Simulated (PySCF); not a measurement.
**Rf⁸⁴⁺, Rf⁸⁵⁺: ionisation energy in even-tempered 16s10p7d4f3g**

Wanted: the ionisation energy of rutherfordium, up a ladder of methods.

The numbers are computed with PySCF 2.14.0 (unrestricted determinants in a Gaussian basis, no spin-orbit coupling in the energies), except any that are marked as measured or tabulated.

### 1 The system

```
Element                                   : rutherfordium (Z = 104)
Basis                                     : an uncontracted even-tempered set (16 s from 32 bohr⁻², ratio 2.5; 10 p from 42 bohr⁻², ratio 2.5; 7 d from 42 bohr⁻², ratio 2.5; 4 f from 150 bohr⁻², ratio 2.7; 3 g from 220 bohr⁻², ratio 2.7)
Hamiltonian                               : the non-relativistic Hamiltonian (point nucleus)
State 1                                   : Rf⁸⁴⁺: [Ar] 3d2, high-spin 3F determinant
State 2                                   : Rf⁸⁵⁺: [Ar] 3d1, 2D determinant
Methods                                   : UHF, LDA, PBE, PBE0, r2SCAN, TPSS, BHandHLYP, MP2
Core shells frozen in the correlated runs : outer shells: [Ne] (for Rf⁸⁴⁺)
```

The outer shells:

Rf84+ [Ar] 3d2
```
[Ar] core
3d [↑ ][↑ ][  ][  ][  ]
```

Rf85+ [Ar] 3d1
```
[Ar] core
3d [↑ ][  ][  ][  ][  ]
```

The runs were made by one driver on top of PySCF. The scripts below sum up each run's settings (the driver also hands on starting orbitals that pick excited configurations, and frozen orbitals as a list rather than a count), and the logs come from the driver's own runs. The driver starts from symmetry-adapted Hartree-Fock orbitals, holds the occupation by maximum overlap and uses a logarithmic radial grid for functionals, so a plain start would take other cycles.

The integrals over 136 functions and the set-up took 0.8 s of CPU time.

### 2 Rf⁸⁴⁺, method by method

Level: UHF.

Input file input.py:

```python
from pyscf import gto, scf, dft, mp, cc
mol = gto.M(atom="Rf 0 0 0", charge=84, spin=2, symmetry="D2h",
            basis=gto.etbs([(0, 16, 32, 2.5), (1, 10, 42, 2.5), (2, 7, 42, 2.5), (3, 4, 150, 2.7), (4, 3, 220, 2.7)]))
mf = scf.UHF(mol)
mf.irrep_nelec = {'Ag': (4, 3), 'B1g': (1, 0), 'B1u': (2, 2), 'B2u': (2, 2), 'B3u': (2, 2)}
mf.kernel()
```

Log:

```text
damping factor = 0
level_shift factor = 0
DIIS = <class 'pyscf.scf.diis.CDIIS'>
diis_start_cycle = 1
diis_space = 10
diis_damp = 0
SCF conv_tol = 1e-09
SCF conv_tol_grad = None
number electrons alpha = 11  beta = 9
cycle= 1 E= -25499.4603621061  delta_E= -0.0103  |g|= 0.0466  |ddm|= 0.00582
cycle= 2 E= -25499.4603669813  delta_E= -4.88e-06  |g|= 0.00107  |ddm|= 0.000148
cycle= 3 E= -25499.4603669841  delta_E= -2.84e-09  |g|= 4.34e-06  |ddm|= 3.87e-06
cycle= 4 E= -25499.4603669841  delta_E= -2.55e-11  |g|= 3.93e-08  |ddm|= 2.1e-08
converged SCF energy = -25499.4603669841  <S^2> = 2.000047  2S+1 = 3.0000313
```

It used 14 s of CPU time after the integrals (shared host).

Orbital energies by shell (radii are means over both spins):

```tsv
shell	electrons	mean orbital energy (eV)	spread (eV)	rms radius (bohr)
1s α	1	-137783.2	0	0.0168
1s β	1	-137782.3	0	0.0168
2s α	1	-30540.0	0	0.0649
2s β	1	-30506.1	0	0.0649
2p α	3	-29917.0	0	0.0555
2p β	3	-29885.2	0	0.0555
3s α	1	-12480.5	0	0.151
3s β	1	-12454.6	0	0.151
3p α	3	-12212.1	0	0.143
3p β	3	-12176.2	0	0.143
3d α	2	-11831.5	0	0.122
```

⟨S²⟩ = 2.000, ⟨L²⟩ = 12.00.

Spin-orbit constants on these orbitals (cm⁻¹; bare nucleus, screened nucleus, mean field): 3d 1127000, 1018000, 1017000. To first order in LS coupling the lowest level has J = 2 and lies 252 eV below the centre of the term.

A non-relativistic calculation at this Z misses sizeable relativistic shifts. Spin-orbit coupling is strong in this species (close to jj coupling), so the high-spin LS determinant is a model state, not a physical level.

Level: LDA.

Changes to input.py:

```diff
@@ -3,3 +3,3 @@
             basis=gto.etbs([(0, 16, 32, 2.5), (1, 10, 42, 2.5), (2, 7, 42, 2.5), (3, 4, 150, 2.7), (4, 3, 220, 2.7)]))
-mf = scf.UHF(mol)
+mf = dft.UKS(mol, xc="LDA,VWN")
 mf.irrep_nelec = {'Ag': (4, 3), 'B1g': (1, 0), 'B1u': (2, 2), 'B2u': (2, 2), 'B3u': (2, 2)}
```

Log:

```text
damping factor = 0
level_shift factor = 0
DIIS = <class 'pyscf.scf.diis.CDIIS'>
diis_start_cycle = 1
diis_space = 10
diis_damp = 0
SCF conv_tol = 1e-09
SCF conv_tol_grad = None
number electrons alpha = 11  beta = 9
XC functionals = LDA,VWN
    P. A. M. Dirac.,  Math. Proc. Cambridge Philos. Soc. 26, 376 (1930)
    F. Bloch.,  Z. Phys. 57, 545 (1929)
    S. H. Vosko, L. Wilk, and M. Nusair.,  Can. J. Phys. 58, 1200 (1980)
cycle= 1 E= -25487.3341905501  delta_E= -0.0172  |g|= 0.0509  |ddm|= 0.038
cycle= 2 E= -25487.3341918966  delta_E= -1.35e-06  |g|= 0.00179  |ddm|= 0.000166
cycle= 3 E= -25487.3341919001  delta_E= -3.56e-09  |g|= 4.04e-05  |ddm|= 1.26e-05
cycle= 4 E= -25487.3341919001  delta_E= 7.28e-12  |g|= 3.59e-07  |ddm|= 5.18e-07
converged SCF energy = -25487.3341919001  <S^2> = 2.000007  2S+1 = 3.0000047
```

It used 1.8 s of CPU time after the integrals (shared host).

Level: PBE.

Input file input.py:

```python
from pyscf import gto, scf, dft, mp, cc
mol = gto.M(atom="Rf 0 0 0", charge=84, spin=2, symmetry="D2h",
            basis=gto.etbs([(0, 16, 32, 2.5), (1, 10, 42, 2.5), (2, 7, 42, 2.5), (3, 4, 150, 2.7), (4, 3, 220, 2.7)]))
mf = dft.UKS(mol, xc="PBE")
mf.irrep_nelec = {'Ag': (4, 3), 'B1g': (1, 0), 'B1u': (2, 2), 'B2u': (2, 2), 'B3u': (2, 2)}
mf.kernel()
```

Log:

```text
damping factor = 0
level_shift factor = 0
DIIS = <class 'pyscf.scf.diis.CDIIS'>
diis_start_cycle = 1
diis_space = 10
diis_damp = 0
SCF conv_tol = 1e-09
SCF conv_tol_grad = None
number electrons alpha = 11  beta = 9
XC functionals = PBE
    J. P. Perdew, K. Burke, and M. Ernzerhof.,  Phys. Rev. Lett. 77, 3865 (1996)
    J. P. Perdew, K. Burke, and M. Ernzerhof.,  Phys. Rev. Lett. 78, 1396 (1997)
    J. P. Perdew, K. Burke, and M. Ernzerhof.,  Phys. Rev. Lett. 77, 3865 (1996)
    J. P. Perdew, K. Burke, and M. Ernzerhof.,  Phys. Rev. Lett. 78, 1396 (1997)
cycle= 1 E= -25499.6761216643  delta_E= -0.0104  |g|= 0.0158  |ddm|= 0.0264
cycle= 2 E= -25499.6761221607  delta_E= -4.96e-07  |g|= 0.0006  |ddm|= 0.000276
cycle= 3 E= -25499.6761221617  delta_E= -9.97e-10  |g|= 3.46e-05  |ddm|= 1.02e-05
cycle= 4 E= -25499.6761221617  delta_E= 1.09e-11  |g|= 1.63e-07  |ddm|= 3.92e-07
converged SCF energy = -25499.6761221617  <S^2> = 2.0000105  2S+1 = 3.000007
```

It used 2.3 s of CPU time after the integrals (shared host).

Level: PBE0.

Input file input.py:

```python
from pyscf import gto, scf, dft, mp, cc
mol = gto.M(atom="Rf 0 0 0", charge=84, spin=2, symmetry="D2h",
            basis=gto.etbs([(0, 16, 32, 2.5), (1, 10, 42, 2.5), (2, 7, 42, 2.5), (3, 4, 150, 2.7), (4, 3, 220, 2.7)]))
mf = dft.UKS(mol, xc="PBE0")
mf.irrep_nelec = {'Ag': (4, 3), 'B1g': (1, 0), 'B1u': (2, 2), 'B2u': (2, 2), 'B3u': (2, 2)}
mf.kernel()
```

Log:

```text
damping factor = 0
level_shift factor = 0
DIIS = <class 'pyscf.scf.diis.CDIIS'>
diis_start_cycle = 1
diis_space = 10
diis_damp = 0
SCF conv_tol = 1e-09
SCF conv_tol_grad = None
number electrons alpha = 11  beta = 9
XC functionals = PBE0
    C. Adamo and V. Barone.,  J. Chem. Phys. 110, 6158 (1999)
    M. Ernzerhof and G. E. Scuseria.,  J. Chem. Phys. 110, 5029 (1999)
cycle= 1 E= -25499.8768145812  delta_E= -0.00758  |g|= 0.0177  |ddm|= 0.0193
cycle= 2 E= -25499.8768151321  delta_E= -5.51e-07  |g|= 0.000386  |ddm|= 0.000295
cycle= 3 E= -25499.8768151325  delta_E= -3.64e-10  |g|= 2.35e-05  |ddm|= 4.84e-06
converged SCF energy = -25499.8768151325  <S^2> = 2.0000167  2S+1 = 3.0000112
```

It used 3.5 s of CPU time after the integrals (shared host).

Level: r2SCAN.

Input file input.py:

```python
from pyscf import gto, scf, dft, mp, cc
mol = gto.M(atom="Rf 0 0 0", charge=84, spin=2, symmetry="D2h",
            basis=gto.etbs([(0, 16, 32, 2.5), (1, 10, 42, 2.5), (2, 7, 42, 2.5), (3, 4, 150, 2.7), (4, 3, 220, 2.7)]))
mf = dft.UKS(mol, xc="R2SCAN")
mf.irrep_nelec = {'Ag': (4, 3), 'B1g': (1, 0), 'B1u': (2, 2), 'B2u': (2, 2), 'B3u': (2, 2)}
mf.kernel()
```

Log:

```text
damping factor = 0
level_shift factor = 0
DIIS = <class 'pyscf.scf.diis.CDIIS'>
diis_start_cycle = 1
diis_space = 10
diis_damp = 0
SCF conv_tol = 1e-09
SCF conv_tol_grad = None
number electrons alpha = 11  beta = 9
XC functionals = R2SCAN
    J. W. Furness, A. D. Kaplan, J. Ning, J. P. Perdew, and J. Sun.,  J. Phys. Chem. Lett. 11, 8208-8215 (2020)
    J. W. Furness, A. D. Kaplan, J. Ning, J. P. Perdew, and J. Sun.,  J. Phys. Chem. Lett. 11, 9248-9248 (2020)
    J. W. Furness, A. D. Kaplan, J. Ning, J. P. Perdew, and J. Sun.,  J. Phys. Chem. Lett. 11, 8208-8215 (2020)
    J. W. Furness, A. D. Kaplan, J. Ning, J. P. Perdew, and J. Sun.,  J. Phys. Chem. Lett. 11, 9248-9248 (2020)
cycle= 1 E= -25500.519001322  delta_E= -0.00894  |g|= 0.0193  |ddm|= 0.0197
cycle= 2 E= -25500.519001822  delta_E= -5e-07  |g|= 0.000277  |ddm|= 0.000158
cycle= 3 E= -25500.5190018221  delta_E= -1.42e-10  |g|= 1.19e-05  |ddm|= 2.56e-06
converged SCF energy = -25500.5190018221  <S^2> = 2.0000209  2S+1 = 3.0000139
```

CPU time 5 s on a shared host, the integrals not counted.

Level: TPSS.

Input file input.py:

```python
from pyscf import gto, scf, dft, mp, cc
mol = gto.M(atom="Rf 0 0 0", charge=84, spin=2, symmetry="D2h",
            basis=gto.etbs([(0, 16, 32, 2.5), (1, 10, 42, 2.5), (2, 7, 42, 2.5), (3, 4, 150, 2.7), (4, 3, 220, 2.7)]))
mf = dft.UKS(mol, xc="TPSS")
mf.irrep_nelec = {'Ag': (4, 3), 'B1g': (1, 0), 'B1u': (2, 2), 'B2u': (2, 2), 'B3u': (2, 2)}
mf.kernel()
```

Log:

```text
damping factor = 0
level_shift factor = 0
DIIS = <class 'pyscf.scf.diis.CDIIS'>
diis_start_cycle = 1
diis_space = 10
diis_damp = 0
SCF conv_tol = 1e-09
SCF conv_tol_grad = None
number electrons alpha = 11  beta = 9
XC functionals = TPSS
    J. Tao, J. P. Perdew, V. N. Staroverov, and G. E. Scuseria.,  Phys. Rev. Lett. 91, 146401 (2003)
    J. P. Perdew, J. Tao, V. N. Staroverov, and G. E. Scuseria.,  J. Chem. Phys. 120, 6898 (2004)
    J. Tao, J. P. Perdew, V. N. Staroverov, and G. E. Scuseria.,  Phys. Rev. Lett. 91, 146401 (2003)
    J. P. Perdew, J. Tao, V. N. Staroverov, and G. E. Scuseria.,  J. Chem. Phys. 120, 6898 (2004)
cycle= 1 E= -25500.6499933326  delta_E= -0.00713  |g|= 0.0167  |ddm|= 0.0198
cycle= 2 E= -25500.6499936346  delta_E= -3.02e-07  |g|= 0.000336  |ddm|= 0.000139
cycle= 3 E= -25500.6499936347  delta_E= -9.46e-11  |g|= 1.07e-05  |ddm|= 1.58e-06
converged SCF energy = -25500.6499936347  <S^2> = 2.000014  2S+1 = 3.0000093
```

It used 5.1 s of CPU time after the integrals (shared host).

Level: BHandHLYP.

Input file input.py:

```python
from pyscf import gto, scf, dft, mp, cc
mol = gto.M(atom="Rf 0 0 0", charge=84, spin=2, symmetry="D2h",
            basis=gto.etbs([(0, 16, 32, 2.5), (1, 10, 42, 2.5), (2, 7, 42, 2.5), (3, 4, 150, 2.7), (4, 3, 220, 2.7)]))
mf = dft.UKS(mol, xc="BHANDHLYP")
mf.irrep_nelec = {'Ag': (4, 3), 'B1g': (1, 0), 'B1u': (2, 2), 'B2u': (2, 2), 'B3u': (2, 2)}
mf.kernel()
```

Log:

```text
damping factor = 0
level_shift factor = 0
DIIS = <class 'pyscf.scf.diis.CDIIS'>
diis_start_cycle = 1
diis_space = 10
diis_damp = 0
SCF conv_tol = 1e-09
SCF conv_tol_grad = None
number electrons alpha = 11  beta = 9
XC functionals = BHANDHLYP
    A. D. Becke.,  J. Chem. Phys. 98, 1372 (1993)
    Defined through Gaussian implementation.
cycle= 1 E= -25500.8274362637  delta_E= -0.00703  |g|= 0.0245  |ddm|= 0.0138
cycle= 2 E= -25500.8274374157  delta_E= -1.15e-06  |g|= 0.000478  |ddm|= 0.000298
cycle= 3 E= -25500.8274374162  delta_E= -4.47e-10  |g|= 2.15e-05  |ddm|= 3.36e-06
converged SCF energy = -25500.8274374162  <S^2> = 2.0000248  2S+1 = 3.0000165
```

It used 3.5 s of CPU time after the integrals (shared host).

Level: MP2 (outer shells).

Input file input.py:

```python
from pyscf import gto, scf, dft, mp, cc
mol = gto.M(atom="Rf 0 0 0", charge=84, spin=2, symmetry="D2h",
            basis=gto.etbs([(0, 16, 32, 2.5), (1, 10, 42, 2.5), (2, 7, 42, 2.5), (3, 4, 150, 2.7), (4, 3, 220, 2.7)]))
mf = scf.UHF(mol)
mf.irrep_nelec = {'Ag': (4, 3), 'B1g': (1, 0), 'B1u': (2, 2), 'B2u': (2, 2), 'B3u': (2, 2)}
mf.kernel()
mp.UMP2(mf, frozen=5).kernel()
```

This step left no log, only its results.

It used 2.8 s of CPU time after the integrals (shared host).

With 10 electrons correlated, the MP2 correlation energy is -0.61449 hartree (-0.16747 same spin, -0.44702 opposite spin); the SCS form gives -0.59225. Largest pairs of shells: 3p-3p -0.4193, 3p-3d -0.1034, 3s-3p -0.0488, 3s-3d -0.0214, 3s-3s -0.0167.

Radial density 4πr²ρ of Rf⁸⁴⁺ at UHF:

```tsv
r (bohr)	density	spin density
0.000235	0.536	0.000
0.000395	1.47	0.000
0.000664	3.92	0.000
0.00112	10.1	0.000
0.00188	24.4	0.000
0.00316	52.9	0.000
0.00532	96.0	-0.001
0.00894	132	0.002
0.0150	129	0.050
0.0253	137	0.594
0.0426	175	4.386
0.0716	98.0	15.596
0.120	97.3	16.752
0.202	24.0	2.392
0.341	0.242	0.021
```

(Continued in part 2 of 2.)
